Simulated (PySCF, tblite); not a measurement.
# C5H15N2O2+, an ion with solvent molecules: infrared bands, interaction energy, NMR shifts and core binding energies

Wanted: the infrared bands, interaction energy, NMR shifts and core binding energies for `NC=[NH2+]` with `CC(C)=O` with `CO`.

Computed with tblite 0.8.0 and PySCF 2.14.0; each step states its level. No surroundings beyond the atoms listed, unless a continuum is named. Atoms count from 0, parts from 1.

### Step 1. Starting point

24 atoms, charge 1, multiplicity 1; geometry: rigid parts in contact. Parts: 1 = atoms 0–7, `NC=[NH2+]`, charge 1; 2 = atoms 8–17, `CC(C)=O`, charge 0; 3 = atoms 18–23, `CO`, charge 0.

### Step 2. Bringing the parts together with GFN2-xTB

What the job is given:

```
{"job": {"kind": "dock", "xc": "GFN2-xTB", "basis": "xTB"}, "charge": 1, "multiplicity": 1, "parts": [{"atoms": "0-7", "charge": 1, "multiplicity": 1}, {"atoms": "8-17", "charge": 0, "multiplicity": 1}, {"atoms": "18-23", "charge": 0, "multiplicity": 1}]}
N     -1.114335     0.090783     0.113039
C      0.088989     0.394530    -0.268202
N      1.105487    -0.359808     0.045826
H     -1.196238    -0.757019     0.706337
H     -1.917947     0.660390    -0.091713
H      0.261380     1.278391    -0.870202
H      0.928893    -1.182174     0.617762
H      2.047664    -0.156297    -0.242369
C     -1.370115    -3.946105     2.971605
C     -1.544035    -2.755393     2.094932
C     -2.947138    -2.298113     1.867155
O     -0.612925    -2.159450     1.568907
H     -1.793800    -3.727067     3.954513
H     -1.944698    -4.778067     2.557346
H     -0.324289    -4.235916     3.076973
H     -3.026512    -1.251209     2.164091
H     -3.667934    -2.879765     2.427307
H     -3.174350    -2.362312     0.804119
C     -3.713505     1.371428     3.759438
O     -3.667322     0.586727     2.576470
H     -2.707767     1.378904     4.174971
H     -4.016373     2.393261     3.521099
H     -4.404924     0.954493     4.497629
H     -4.560414     0.542139     2.213501
```

Method: GFN2-xTB search for minima from random contacts, gas phase.

The run is started by

```sh
> OMP_NUM_THREADS=1 python cluster_run.py task.json out
```

One launch serves the whole session: the jobs run in the order shown.

The log of the run:

```text
step      E/eV     max force
  0    -868.16148    0.139
  1    -868.16316    0.080
  2    -868.16501    0.111
  3    -868.16606    0.107
  4    -868.16881    0.183
  5    -868.17344    0.233
  6    -868.17769    0.182
  7    -868.18309    0.173
  8    -868.18823    0.224
  9    -868.19264    0.163
 10    -868.19553    0.177
 11    -868.19746    0.095
 12    -868.19911    0.106
 13    -868.20084    0.109
 14    -868.20322    0.121
 15    -868.20605    0.145
 16    -868.20896    0.157
 17    -868.21161    0.137
 18    -868.21414    0.123
 19    -868.21654    0.099
 20    -868.21842    0.086
 21    -868.21968    0.067
 22    -868.22075    0.069
 23    -868.22195    0.083
 24    -868.22312    0.086
 25    -868.22395    0.064
 26    -868.22453    0.061
 27    -868.22512    0.063
 28    -868.22588    0.076
 29    -868.22676    0.078
 30    -868.22771    0.080
 31    -868.22880    0.104
 32    -868.23022    0.115
 33    -868.23207    0.110
 34    -868.23382    0.102
 35    -868.23511    0.065
 36    -868.23606    0.074
 37    -868.23693    0.064
 38    -868.23788    0.076
 39    -868.23912    0.081
 40    -868.24089    0.104
 41    -868.24345    0.133
 42    -868.24674    0.127
 43    -868.25002    0.130
 44    -868.25247    0.128
 45    -868.25471    0.122
 46    -868.25693    0.145
 47    -868.25918    0.128
 48    -868.26133    0.124
 49    -868.26415    0.126
 50    -868.26711    0.145
 51    -868.27357    0.187
 52    -868.28122    0.262
 53    -868.28915    0.294
 54    -868.29486    0.176
 55    -868.29507    0.403
 56    -868.30416    0.133
 57    -868.30681    0.104
 58    -868.30992    0.123
 59    -868.31196    0.108
 60    -868.31397    0.076
 61    -868.31535    0.060
 62    -868.31635    0.056
 63    -868.31712    0.050
 64    -868.31784    0.050
 65    -868.31849    0.047
 66    -868.31910    0.069
 67    -868.31975    0.069
 68    -868.32047    0.059
 69    -868.32114    0.061
 70    -868.32167    0.050
 71    -868.32213    0.061
 72    -868.32263    0.058
 73    -868.32314    0.045
 74    -868.32359    0.044
 75    -868.32398    0.045
 76    -868.32441    0.055
 77    -868.32496    0.055
 78    -868.32564    0.059
 79    -868.32640    0.070
 80    -868.32734    0.076
 81    -868.32859    0.083
 82    -868.33007    0.085
 83    -868.33143    0.075
 84    -868.33262    0.076
 85    -868.33368    0.078
 86    -868.33511    0.089
 87    -868.33669    0.080
 88    -868.33796    0.067
 89    -868.33885    0.064
 90    -868.33965    0.064
 91    -868.34038    0.061
 92    -868.34162    0.075
 93    -868.34287    0.096
 94    -868.34450    0.097
 95    -868.34618    0.093
 96    -868.34798    0.147
 97    -868.34955    0.114
 98    -868.35194    0.097
 99    -868.35482    0.100
100    -868.35739    0.136
101    -868.36002    0.148
102    -868.36293    0.123
103    -868.36492    0.076
104    -868.36336    0.184
105    -868.36667    0.106
106    -868.36719    0.105
107    -868.36805    0.068
108    -868.36917    0.062
109    -868.36953    0.049
110    -868.37021    0.040
111    -868.37073    0.045
112    -868.37138    0.057
113    -868.37202    0.074
114    -868.37268    0.080
115    -868.37345    0.073
116    -868.37426    0.054
117    -868.37509    0.059
118    -868.37584    0.057
119    -868.37651    0.094
120    -868.37712    0.060
121    -868.37789    0.053
122    -868.37893    0.048
123    -868.37949    0.052
124    -868.38030    0.060
125    -868.38110    0.063
126    -868.38204    0.063
127    -868.38307    0.065
128    -868.38440    0.079
129    -868.38616    0.085
130    -868.38813    0.109
131    -868.38979    0.100
132    -868.39100    0.119
133    -868.39236    0.087
134    -868.39356    0.091
135    -868.39483    0.066
136    -868.39625    0.075
137    -868.39698    0.075
138    -868.39797    0.066
139    -868.39874    0.062
140    -868.39976    0.086
141    -868.40092    0.081
142    -868.40208    0.062
143    -868.40293    0.057
144    -868.40359    0.075
145    -868.40407    0.039
146    -868.40442    0.035
147    -868.40459    0.042
148    -868.40473    0.047
149    -868.40485    0.032
150    -868.40502    0.021
151    -868.40511    0.023
152    -868.40521    0.017
153    -868.40529    0.016
154    -868.40538    0.020
155    -868.40550    0.024
156    -868.40563    0.023
157    -868.40581    0.029
158    -868.40608    0.030
159    -868.40648    0.044
160    -868.40702    0.050
161    -868.40769    0.063
162    -868.40854    0.082
163    -868.40964    0.088
164    -868.41094    0.076
165    -868.41230    0.080
166    -868.41362    0.073
167    -868.41489    0.066
168    -868.41628    0.080
169    -868.41704    0.168
170    -868.41875    0.095
171    -868.41986    0.120
172    -868.42157    0.083
173    -868.42290    0.069
174    -868.42409    0.066
175    -868.42499    0.105
176    -868.42576    0.071
177    -868.42650    0.066
178    -868.42737    0.067
179    -868.42784    0.044
180    -868.42842    0.064
181    -868.42891    0.048
182    -868.42936    0.061
183    -868.42981    0.051
184    -868.43023    0.049
185    -868.43081    0.058
186    -868.43153    0.059
187    -868.43239    0.054
188    -868.43317    0.059
189    -868.43367    0.076
190    -868.43428    0.067
191    -868.43484    0.043
192    -868.43551    0.048
193    -868.43589    0.048
194    -868.43639    0.041
195    -868.43681    0.042
196    -868.43714    0.080
197    -868.43775    0.058
198    -868.43840    0.061
199    -868.43908    0.165
200    -868.44001    0.088
201    -868.44001    0.088
202    -868.44815    0.076
203    -868.45176    0.206
204    -868.45449    0.197
205    -868.45755    0.110
206    -868.46038    0.108
207    -868.46287    0.079
208    -868.46398    0.154
209    -868.46267    0.279
210    -868.45465    0.404
211    -868.46308    0.215
212    -868.45511    0.560
213    -868.46598    0.240
214    -868.46107    0.475
215    -868.46465    0.274
216    -868.46246    0.428
217    -868.46794    0.132
218    -868.45997    0.392
219    -868.46914    0.055
220    -868.46904    0.126
221    -868.46985    0.070
222    -868.47000    0.040
223    -868.47063    0.037
224    -868.47097    0.080
225    -868.47152    0.055
226    -868.47185    0.091
227    -868.47233    0.056
228    -868.47223    0.095
229    -868.47276    0.034
230    -868.47280    0.066
231    -868.47313    0.052
232    -868.47322    0.038
233    -868.47346    0.023
234    -868.47365    0.084
235    -868.47368    0.090
236    -868.47399    0.099
237    -868.47314    0.309
238    -868.47404    0.141
239    -868.47372    0.116
240    -868.47440    0.104
241    -868.47326    0.250
242    -868.47451    0.070
243    -868.47090    0.312
244    -868.47469    0.038
245    -868.47416    0.127
246    -868.47483    0.017
247    -868.47480    0.038
248    -868.47493    0.021
249    -868.47496    0.050
250    -868.47508    0.023
251    -868.47515    0.050
252    -868.47530    0.030
253    -868.47539    0.028
254    -868.47546    0.028
255    -868.47538    0.056
256    -868.47553    0.030
257    -868.47553    0.030
258    -868.47562    0.012

distinct minima (kcal/mol above the lowest): 0.00 0.39 10.09
binding energy -36.722 kcal/mol
```

It took 11 s on 1 thread of Arm Neoverse N1, shared host.

Along the way:

```csv
step,energy from step 0 (eV),largest force (eV/Å)
0,0.0000,0.1384
10,-0.0340,0.1771
20,-0.0569,0.0857
30,-0.0662,0.0806
40,-0.0794,0.1040
50,-0.1056,0.1450
60,-0.1525,0.0766
70,-0.1602,0.0493
80,-0.1659,0.0763
90,-0.1782,0.0639
100,-0.1959,0.1361
110,-0.2087,0.0399
120,-0.2156,0.0604
130,-0.2267,0.1085
140,-0.2383,0.0856
150,-0.2435,0.0213
160,-0.2455,0.0501
170,-0.2573,0.0951
180,-0.2669,0.0634
190,-0.2728,0.0672
200,-0.2785,0.0883
210,-0.2932,0.4046
220,-0.3076,0.1265
230,-0.3113,0.0657
240,-0.3129,0.1037
250,-0.3136,0.0233
258,-0.3141,0.0110
```

Close pairs (by a distance rule), those that changed most:

```csv
bond,before (Å),after (Å),change (Å)
N0–H4,1.006,1.028,+0.022
N0–H3,1.038,1.021,-0.017
N2–H6,1.017,1.025,+0.008
C8–H13,1.093,1.087,-0.006
C8–C9,1.489,1.493,+0.004
C10–H16,1.082,1.087,+0.004
C10–H15,1.091,1.087,-0.004
C9–O11,1.224,1.221,-0.003
```

Contacts between the parts in the structure taken on (a selection, picked against the atoms' radii; other short pairs can be missing):

```csv
atoms,distance (Å),kind (by distance and angle),angle (°)
H4···O19,1.73,hydrogen bond,174
H6···O11,1.85,hydrogen bond,147
H3···O11,1.95,hydrogen bond,143
```

Minima and a leading contact of each: 0.00 kcal/mol, H4···O19 1.73 Å (hydrogen bond); 0.39 kcal/mol, H7···O19 1.74 Å (hydrogen bond); 10.09 kcal/mol, H5···O19 2.00 Å (weak hydrogen bond).

### Step 3. Harmonic vibrations: GFN2-xTB

What the job is given:

```
{"job": {"kind": "ir", "xc": "GFN2-xTB", "basis": "xTB"}, "charge": 1, "multiplicity": 1, "parts": [{"atoms": "0-7", "charge": 1, "multiplicity": 1}, {"atoms": "8-17", "charge": 0, "multiplicity": 1}, {"atoms": "18-23", "charge": 0, "multiplicity": 1}]}
N     -1.467357     0.336372     1.424776
C     -0.203536     0.416240     1.144124
N      0.571617    -0.633779     1.073794
H     -1.856484    -0.592004     1.595316
H     -2.063567     1.173004     1.472646
H      0.224075     1.396687     0.961362
H      0.145413    -1.549498     1.250134
H      1.552172    -0.564322     0.856716
C     -0.916007    -4.814843     1.780078
C     -1.802813    -3.618660     1.889088
C     -3.219205    -3.893037     2.272391
O     -1.395693    -2.486517     1.679446
H     -0.641445    -5.131227     2.786545
H     -1.439903    -5.643285     1.311253
H     -0.005248    -4.588403     1.230877
H     -3.727770    -2.985915     2.589841
H     -3.268219    -4.644407     3.055845
H     -3.739427    -4.295170     1.402709
C     -3.339320     3.202156     2.778401
O     -2.907990     2.677615     1.530350
H     -2.684075     2.784462     3.540242
H     -3.256515     4.289888     2.794070
H     -4.370975     2.912846     2.990774
H     -3.460679     3.047683     0.833395
```

With the program's defaults for keys left out, this is: GFN2-xTB harmonic vibrations, gas phase.

The log of the run:

```text
mode    cm-1     km/mol
  1      18.4      0.16
  2      24.8      0.24
  3      28.8      0.53
  4      51.6     10.75
  5      56.2      2.11
  6      64.3      4.95
  7      77.9     16.39
  8      97.4      0.93
  9     111.2      0.22
 10     116.0      0.32
 11     132.3      6.15
 12     163.9     31.93
 13     208.8      0.60
 14     238.9     37.88
 15     392.4    157.67
 16     393.9      1.50
 17     490.0      0.84
 18     531.0     19.17
 19     554.2     88.20
 20     556.7     99.32
 21     739.2    151.13
 22     767.0      4.25
 23     839.2    203.53
 24     849.3      0.33
 25     881.1      0.04
 26     945.3      5.81
 27     985.9      4.07
 28    1017.6     62.41
 29    1031.7    130.80
 30    1047.1     76.54
 31    1067.2     20.52
 32    1069.0      0.28
 33    1109.7     60.31
 34    1128.8      0.95
 35    1232.7    126.47
 36    1275.5     18.20
 37    1294.7     86.93
 38    1363.2     84.93
 39    1366.4     56.16
 40    1368.5     61.37
 41    1371.9     44.78
 42    1416.2      1.27
 43    1433.6     17.55
 44    1434.7     10.02
 45    1447.3     18.35
 46    1448.4     20.04
 47    1455.7     12.50
 48    1472.7      8.54
 49    1478.2      7.06
 50    1710.0    519.35
 51    1715.1    568.77
 52    2973.4     29.06
 53    2992.2     39.89
 54    3007.4      0.20
 55    3009.2      1.44
 56    3038.0     11.67
 57    3043.5     58.87
 58    3047.2      1.05
 59    3048.1      2.73
 60    3053.4      8.37
 61    3057.0      9.28
 62    3094.3   1610.43
 63    3165.7    290.58
 64    3265.9    693.88
 65    3494.5     95.83
 66    3551.6     26.53
```

Wall time 2.1 s (1 thread of Arm Neoverse N1, shared host); peak memory 0.19 GiB.

The strongest bands and the atoms that carry them:

```csv
cm⁻¹,km/mol,atoms
839,203.5,H4 88 %
1710,519.4,"C1 62 %, N0 19 %, N2 14 %"
1715,568.8,"C9 62 %, O11 34 %"
3094,1610.4,H4 83 %
3166,290.6,H6 80 %
3266,693.9,H3 87 %
```

Part 2, relaxed alone, ended on a saddle (imaginary modes), so binding energies, thermal terms and changes on binding that rest on it are not to be used.

[end of part 1 of 4]
